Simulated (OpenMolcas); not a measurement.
**Cr²⁺ among point charges: CASSCF levels and susceptibility**

How does a field of 6 point charges split the states of Cr²⁺, and what χT follows?

Program: OpenMolcas 26.06. Level of theory: state-averaged CASSCF, spin-orbit coupling by RASSI with atomic mean-field integrals. These are calculated values, not measurements, unless marked.

1 further run of the same task is left out (it didn't finish).

## (1) Starting point

```
Species                           : Cr²⁺ (chromium, Z = 24, 22 electrons)
Basis                             : ANO-RCC-VTZP [6s5p3d2f1g], 59 functions
Scalar Hamiltonian                : DKH2, point nucleus
Inactive shells                   : 1s 2s 2p 3s 3p
Active space                      : 4 electrons in 5 orbitals (3d)
Some configurations of this space : 3d⁴
Orbitals                          : optimised for each spin and parity, averaged over all roots
```

Outer shells as boxes (Hund's rule):

3d4
```
3d [↑ ][↑ ][↑ ][↑ ][  ]
```

The ion sits among 6 point charges of -1.6 e arranged as a trigonal prism (D3h), 1.87 Å from the ion, with a polar angle of 57.0° against the regular 49.1°. The active orbitals were held to one l.

Each step is its own input file, run in one work folder so that later steps find the files of earlier ones. Labels, J, g values, rates, χT and fits are worked out afterwards by a script from the matrices that RASSI stores.

## (2) Basis and integrals

a.inp

```
&GATEWAY
Coord
1

Cr 0.0 0.0 0.0
Basis=ANO-RCC-VTZP
Group=NoSym
NoMove
AngMom=0.0 0.0 0.0
AMFI
XField
6 Angstrom 0
1.567531 0.000000 1.019679 -1.600000
-0.783766 1.357522 1.019679 -1.600000
-0.783766 -1.357522 1.019679 -1.600000
1.567531 0.000000 -1.019679 -1.600000
-0.783766 1.357522 -1.019679 -1.600000
-0.783766 -1.357522 -1.019679 -1.600000
&SEWARD
```

Command:

```console
$ OMP_NUM_THREADS=1 MOLCAS_MEM=1689 MOLCAS_PROJECT=a pymolcas a.inp > a.log
```

Output:

```text
Basis set label: CR.ANO-RCC...6S5P3D2F1G.

      Electronic valence basis set:
      ------------------
      Associated Effective Charge  24.000000 au
      Associated Actual Charge     24.000000 au
      Nuclear Model: Point charge

      Shell  nPrim  nBasis  Cartesian Spherical Contaminant
         s      21       6        X
         p      15       5        X
         d      10       3                 X
         f       6       2                 X
         g       4       1                 X
                  Relativistic Douglas-Kroll-Hess integrals:
                    - DKH order of Hamiltonian: 2
                    - DKH order of Properties : 0
                  Atomic mean-field integrals
```

## (3) CASSCF: quintets, 5 roots

a.inp

```
&RASSCF
FileOrb=start.orb
Symmetry=1
Spin=5
nActEl=4 0 0
Inactive=9
Ras2=5
CIRoot=5 5 1
SDav=5
CIMx=300
Iter=120 100
PrWF=0.3
OrbListing=Nothing
MaxOrb=0
SupSym
1
15 10 11 12 13 14 27 28 29 30 31 32 33 34 35 36
>>> COPY $Project.JobIph JOB001
```

start.orb holds the contracted functions of the basis, ordered by shell, or the orbitals of the step before.

Output (excerpt; [...] marks lines left out):

```text
[...]
      Number of active orbitals                  5
[...]
      Spin quantum number                      2.0
[...]
      Active orbitals                            5
[...]
      Number of CSFs                             5
      Number of root(s) required                 5
[...]
      Convergence after 11 iterations
[...]
      Natural orbitals and occupation numbers for root  1
      sym 1:  -0.000000   1.000000   1.000000   1.000000   1.000000
      Natural orbitals and occupation numbers for root  2
      sym 1:   1.000000   1.000000   1.000000   1.000000  -0.000000
      Natural orbitals and occupation numbers for root  3
      sym 1:  -0.000000   1.000000   1.000000   1.000000   1.000000
::    RASSCF root number  1 Total energy:  -1054.31895652
::    RASSCF root number  2 Total energy:  -1054.31895651
::    RASSCF root number  3 Total energy:  -1054.31853110
::    RASSCF root number  4 Total energy:  -1054.31853105
::    RASSCF root number  5 Total energy:  -1054.29337347
```

## (4) Reference wave functions, triplets, 45 roots

a.inp

```
&RASSCF
FileOrb=start.orb
Symmetry=1
Spin=3
nActEl=4 0 0
Inactive=9
Ras2=5
CIRoot=45 45 1
SDav=45
CIMx=300
Iter=120 100
PrWF=0.3
OrbListing=Nothing
MaxOrb=0
SupSym
1
15 10 11 12 13 14 27 28 29 30 31 32 33 34 35 36
>>> COPY $Project.JobIph JOB002
```

Output (excerpt; [...] marks lines left out):

```text
[...]
      Number of active orbitals                  5
[...]
      Spin quantum number                      1.0
[...]
      Active orbitals                            5
[...]
      Number of CSFs                            45
      Number of root(s) required                45
[...]
      Convergence after 33 iterations
[...]
      Natural orbitals and occupation numbers for root  1
      sym 1:   0.122991   0.914770   1.924477   0.914770   0.122991
      Natural orbitals and occupation numbers for root  2
      sym 1:   0.525185   0.580616   1.788399   0.580603   0.525197
      Natural orbitals and occupation numbers for root  3
      sym 1:   0.525187   0.580605   1.788399   0.580614   0.525195
::    RASSCF root number  1 Total energy:  -1054.25288001
::    RASSCF root number  2 Total energy:  -1054.24338962
::    RASSCF root number  3 Total energy:  -1054.24338962
[...]
::    RASSCF root number 27 Total energy:  -1054.18982765
::    RASSCF root number 28 Total energy:  -1054.18982765
::    RASSCF root number 29 Total energy:  -1054.18921605
::    RASSCF root number 30 Total energy:  -1054.18921603
```

## (5) CASSCF: singlets, 50 roots

a.inp

```
&RASSCF
FileOrb=start.orb
Symmetry=1
Spin=1
nActEl=4 0 0
Inactive=9
Ras2=5
CIRoot=50 50 1
SDav=50
CIMx=300
Iter=120 100
PrWF=0.3
OrbListing=Nothing
MaxOrb=0
SupSym
1
15 10 11 12 13 14 27 28 29 30 31 32 33 34 35 36
>>> COPY $Project.JobIph JOB003
```

Command:

```console
$ OMP_NUM_THREADS=1 MOLCAS_MEM=1689 MOLCAS_PROJECT=a pymolcas a.inp > a.log
```

Output (excerpt; [...] marks lines left out):

```text
[...]
      Number of active orbitals                  5
[...]
      Spin quantum number                      0.0
[...]
      Active orbitals                            5
[...]
      Number of CSFs                            50
      Number of root(s) required                50
[...]
      Convergence after  9 iterations
[...]
      Natural orbitals and occupation numbers for root  1
      sym 1:   0.036728   0.036728   1.936837   0.994852   0.994854
      Natural orbitals and occupation numbers for root  2
      sym 1:   0.036728   0.036728   1.936837   0.994854   0.994852
      Natural orbitals and occupation numbers for root  3
      sym 1:   0.224129   0.224129   1.864358   0.843691   0.843693
::    RASSCF root number  1 Total energy:  -1054.20964982
::    RASSCF root number  2 Total energy:  -1054.20964982
::    RASSCF root number  3 Total energy:  -1054.20357049
[...]
::    RASSCF root number 27 Total energy:  -1054.13585088
::    RASSCF root number 28 Total energy:  -1054.12247692
::    RASSCF root number 29 Total energy:  -1054.11864960
::    RASSCF root number 30 Total energy:  -1054.11247871
```

## (6) RASSI: spin-orbit coupling between the states

a.inp

```
&RASSI
NrOfJobIphs=3 5 45 50
1 2 3 4 5
1 2 3 4 5 6 7 8 9 10 11 12 13 14 15 16 17 18 19 20 21 22 23 24 25 26 27
28 29 30 31 32 33 34 35 36 37 38 39 40 41 42 43 44 45
1 2 3 4 5 6 7 8 9 10 11 12 13 14 15 16 17 18 19 20 21 22 23 24 25 26 27
28 29 30 31 32 33 34 35 36 37 38 39 40 41 42 43 44 45 46 47 48 49 50
IphNames
JOB001
JOB002
JOB003
EJob
SpinOrbit
DIPRint=1.0
SOCoupling=1000.0
Subsets=2
Property=9
'ANGMOM' 1 'ANGMOM' 2 'ANGMOM' 3 'MLTPL  1' 1 'MLTPL  1' 2 'MLTPL  1' 3
'AMFI' 1 'AMFI' 2 'AMFI' 3
SOProperty=3
'ANGMOM' 1 'ANGMOM' 2 'ANGMOM' 3
```

Output:

```text
SPIN-FREE ENERGIES:
  (Shifted by EMIN (a.u.) =      -1054.3189565173)

 SF State       Relative EMIN(au)   Rel lowest level(eV)    D:o, cm**(-1)      L_eff

     1             0.0000000000        0.0000000000              0.0000         2.0
     2             0.0000000043        0.0000001172              0.0009         2.0
     3             0.0004254127        0.0115760696             93.3673         2.0
     4             0.0004254685        0.0115775888             93.3796         2.0
     5             0.0255830477        0.6961501936           5614.8300         2.0
     6             0.0660765095        1.7980334214          14502.1176         4.0
     7             0.0755668927        2.0562799038          16585.0159         4.0
     8             0.0755668927        2.0562799038          16585.0159         4.0
     9             0.0766784528        2.0865269948          16828.9752         4.4
    10             0.0766784603        2.0865271991          16828.9768         4.4
    11             0.0886608998        2.4125859894          19458.8183         5.0
    12             0.0886608998        2.4125859894          19458.8183         5.0
    13             0.0901157272        2.4521738586          19778.1160         4.8
    14             0.0901157318        2.4521739845          19778.1170         4.8
    15             0.0991915257        2.6991389188          21770.0235         4.8
    16             0.0991915257        2.6991389188          21770.0235         4.8
    17             0.1003933693        2.7318427486          22033.7977         2.6
    18             0.1003933902        2.7318433173          22033.8023         2.6
    19             0.1005291025        2.7355362381          22063.5877         3.6
    20             0.1062672889        2.8916802429          23322.9741         3.5
    21             0.1062673001        2.8916805493          23322.9765         3.5
    22             0.1083588936        2.9485957079          23782.0282         3.6
    23             0.1083588995        2.9485958668          23782.0295         3.6
    51             0.1093067019        2.9743868837          23990.0481         5.2
    52             0.1093067019        2.9743868837          23990.0481         5.2
    24             0.1094642916        2.9786751192          24024.6350         4.2
    25             0.1094642916        2.9786751192          24024.6350         4.2
    53             0.1153860231        3.1398136412          25324.3049         4.4
    26             0.1157852707        3.1506777225          25411.9296         3.5
    27             0.1157852715        3.1506777442          25411.9298         3.5
    28             0.1165108150        3.1704207878          25571.1682         2.1
    29             0.1233181343        3.3556573840          27065.2021         4.0
    30             0.1233181343        3.3556573840          27065.2021         4.0
    54             0.1233202618        3.3557152744          27065.6690         5.8
    55             0.1233202618        3.3557152744          27065.6690         5.8
    56             0.1237814062        3.3682636542          27166.8785         4.8
    57             0.1237814103        3.3682637647          27166.8794         4.8
    31             0.1238524408        3.3701966036          27182.4688         3.8
    32             0.1291288687        3.5137755218          28340.5109         4.2
    33             0.1291288687        3.5137755218          28340.5109         4.2
Eigenvalues of complex Hamiltonian:
   -----------------------------------
  (Shifted by EMIN (a.u.) =      -1054.3189565173)

 SO State       Relative EMIN(au)   Rel lowest level(eV)    D:o, cm**(-1)     J-value

     1            -0.0014106062        0.0000000000              0.0000         1.0
     2            -0.0013989810        0.0003163383              2.5514         1.0
     3            -0.0009715660        0.0119468925             96.3582         1.5
     4            -0.0009715531        0.0119472438             96.3610         1.5
     5            -0.0004619959        0.0258130013            208.1959         1.6
     6            -0.0004619928        0.0258130862            208.1966         1.6
     7            -0.0002065123        0.0327650637            264.2681         2.1
     8            -0.0002065124        0.0327650629            264.2681         2.1
     9             0.0001466682        0.0423755964            341.7822         1.4
    10             0.0001466682        0.0423755964            341.7822         1.4
    11             0.0002610315        0.0454875799            366.8821         2.9
    12             0.0003314678        0.0474042489            382.3411         3.0
    13             0.0007257589        0.0581334580            468.8780         3.3
    14             0.0007258018        0.0581346240            468.8874         3.3
    15             0.0010776014        0.0677075780            546.0984         1.6
    16             0.0010776014        0.0677075780            546.0984         1.6
    17             0.0010824818        0.0678403799            547.1696         3.2
    18             0.0010824829        0.0678404123            547.1698         3.2
    19             0.0013451361        0.0749875685            604.8155         2.8
    20             0.0013451361        0.0749875685            604.8155         2.8
    21             0.0255633299        0.7339981951           5920.0947         2.4
    22             0.0255633299        0.7339981951           5920.0947         2.4
    23             0.0255797090        0.7344438926           5923.6895         2.9
    24             0.0255797089        0.7344438906           5923.6895         2.9
    25             0.0255851529        0.7345920283           5924.8843         3.1
    26             0.0658186550        1.8294013956          14755.1173         4.0
    27             0.0659986943        1.8343005137          14794.6314         4.0
    28             0.0659986944        1.8343005149          14794.6314         4.0
    29             0.0742321273        2.0583436400          16601.6611         3.0
    30             0.0742321273        2.0583436392          16601.6611         3.0
    31             0.0755449997        2.0940687173          16889.8032         3.1
    32             0.0755449997        2.0940687173          16889.8032         3.1
    33             0.0761189715        2.1096872840          17015.7755         4.4
    34             0.0762337025        2.1128092739          17040.9560         4.6
    35             0.0766607276        2.1244292188          17134.6772         4.6
    36             0.0766607352        2.1244294265          17134.6789         4.6
    37             0.0767722758        2.1274646003          17159.1592         3.0
    38             0.0767722758        2.1274646003          17159.1592         3.0
    39             0.0771702147        2.1382930706          17246.4967         4.4
    40             0.0771702148        2.1382930713          17246.4967         4.4
    41             0.0879683707        2.4321258639          19616.4180         2.0
Weights of the five most important spin-orbit-free states for each spin-orbit state.

 SO State  Total energy (au)           Spin-free states, spin, and weights
 -------------------------------------------------------------------------------------------------------
    1        -0.001411       1 2.0  0.4295    2 2.0  0.4295    3 2.0  0.0701    4 2.0  0.0701    5 2.0  0.0003
    2        -0.001399       1 2.0  0.4352    2 2.0  0.4352    3 2.0  0.0645    4 2.0  0.0645   18 1.0  0.0001
    3        -0.000972       1 2.0  0.3902    2 2.0  0.3902    3 2.0  0.2188    5 2.0  0.0002    4 2.0  0.0002
    4        -0.000972       1 2.0  0.3902    2 2.0  0.3902    4 2.0  0.2188    5 2.0  0.0002    3 2.0  0.0002
    5        -0.000462       1 2.0  0.7222    3 2.0  0.1387    4 2.0  0.1387    5 2.0  0.0002   18 1.0  0.0001
    6        -0.000462       2 2.0  0.7222    3 2.0  0.1387    4 2.0  0.1387    5 2.0  0.0002   18 1.0  0.0001
    7        -0.000207       3 2.0  0.4990    4 2.0  0.4987    5 2.0  0.0007    1 2.0  0.0006    2 2.0  0.0006
    8        -0.000207       4 2.0  0.4990    3 2.0  0.4987    5 2.0  0.0007    2 2.0  0.0006    1 2.0  0.0005
    9         0.000147       2 2.0  0.3417    1 2.0  0.3417    4 2.0  0.1582    3 2.0  0.1582    8 1.0  0.0001
   10         0.000147       2 2.0  0.3417    1 2.0  0.3417    4 2.0  0.1582    3 2.0  0.1582    7 1.0  0.0001
   11         0.000261       3 2.0  0.4286    4 2.0  0.4285    1 2.0  0.0703    2 2.0  0.0703    5 2.0  0.0018
   12         0.000331       3 2.0  0.4354    4 2.0  0.4353    1 2.0  0.0645    2 2.0  0.0645   21 1.0  0.0000
```

Time for these steps: 39 s (1 thread of Arm Neoverse V1, shared host).

States without spin-orbit coupling:

```csv
state,degeneracy,E (cm-1),free-ion L (%)
5E,2,0,D (100)
5E,2,93,D (100)
5A1,1,5615,D (100)
3A2,1,14502,H (58)
triplet,2,16585,F (43)
3E,2,16829,H (75)
3E,2,19459,H (100)
3E,2,19778,H (90)
3E,2,21770,H (80)
3E,2,22034,P (51)
3A2,1,22064,F (40)
3E,2,23323,F (55)
3E,2,23782,G (62)
1E,2,23990,I (59)
triplet,2,24025,G (72)
1A1,1,25324,G (66)
3E,2,25412,F (51)
3A2,1,25571,P (58)
triplet,2,27065,F (54)
singlet,2,27066,I (92)
1E,2,27167,G (51)
3A1,1,27182,G (88)
3E,2,28341,G (80)
3E,2,28475,G (43)
```

With spin-orbit coupling:

```csv
E (cm-1),Degeneracy,Label,2S+1,g
0.0,1,A1,5,
2.6,1,A2,5,
96.4,2,E,5,0.00 0.00 0.44
208.2,2,E,5,0.00 0.00 4.56
264.3,2,E,5,0.00 0.00 6.00
341.8,2,,5,0.00 0.00 8.64
366.9,1,A1,5,
382.3,1,A2,5,
468.9,2,E,5,0.00 0.00 1.57
546.1,2,E,5,0.00 0.00 12.01
547.2,2,E,5,0.00 0.00 5.45
604.8,2,,5,0.00 0.00 9.37
5920,2,E,5,0.00 0.00 8.01
5924,2,E,5,0.00 0.00 4.00
5925,1,A1,5,
14755,1,A1,3,
14795,2,E,3,0.00 0.00 3.99
16602,2,E,3,0.00 0.00 2.00
16890,2,,3,0.00 0.00 6.00
17016,1,A2,3,
17041,1,A1,3,
17135,2,E,3,0.00 0.00 2.01
17159,2,E,3,0.00 0.00 10.00
17246,2,E,3,0.00 0.00 6.00
```

The table of states holds 24 of 58 computed; the rest, higher up, is left out. Labels of spin-orbit levels are those of the rotation subgroup (D3 for D3h). Principal g values are given for doublets only; a zero marks a field direction without first-order Zeeman splitting.

Powder χT (cm³ K/mol): 0.37 at 2 K, 0.47 at 5 K, 0.54 at 10 K, 0.66 at 20 K, 0.94 at 50 K, 1.27 at 100 K, 1.58 at 150 K, 1.86 at 200 K, 2.10 at 250 K, 2.29 at 300 K.

Orbitals of the lowest block (energies include the constant potential of the surroundings):

| shell | space | energy (hartree) | mean occupation | ⟨r²⟩ (bohr²) |
| --- | --- | --- | --- | --- |
| 1s | inactive | -220.1651 | 2.000 | 0.00539 |
| 2s | inactive | -24.7148 | 2.000 | 0.100 |
| 2p | inactive | -20.3531 | 6.000 | 0.0824 |
| 3s | inactive | -1.4756 | 2.000 | 0.931 |
| 3p | inactive | -0.1865 | 6.000 | 1.08 |
| 3d | RAS2 |  | 4.000 | 1.89 |

## (7) Outcome

| quantity | value |
| --- | --- |
| method | CASSCF |
| spin-free ground state | 5E, 2-fold in its orbital part |
| first state of the same spin within the active space | 5E at 93.4 cm⁻¹ |
| lowest level | 1-fold A1 |
| next level | 2.6 cm⁻¹ |
| χT at 300 K | 2.29 cm³ K/mol |
| effective moment at 300 K | 4.28 μB |

**Reading.** The spin-free ground state (5E) comes to 100 % from free-ion D terms and keeps the highest spin of the shell. χT at 300 K is 2.29, against 3.01 cm³ K/mol for the spin alone, so spin-orbit coupling lowers it. An active space of the d shell alone favours high spin; real ions in strong fields can be low spin. The field of point charges can differ much from that of real complexes. With metal d orbitals alone active, the gaps between spin states are rough; where two lie within a few thousand cm-1, their order is open. Point charges carry no covalency, so the field is a model and not that of real ligands.
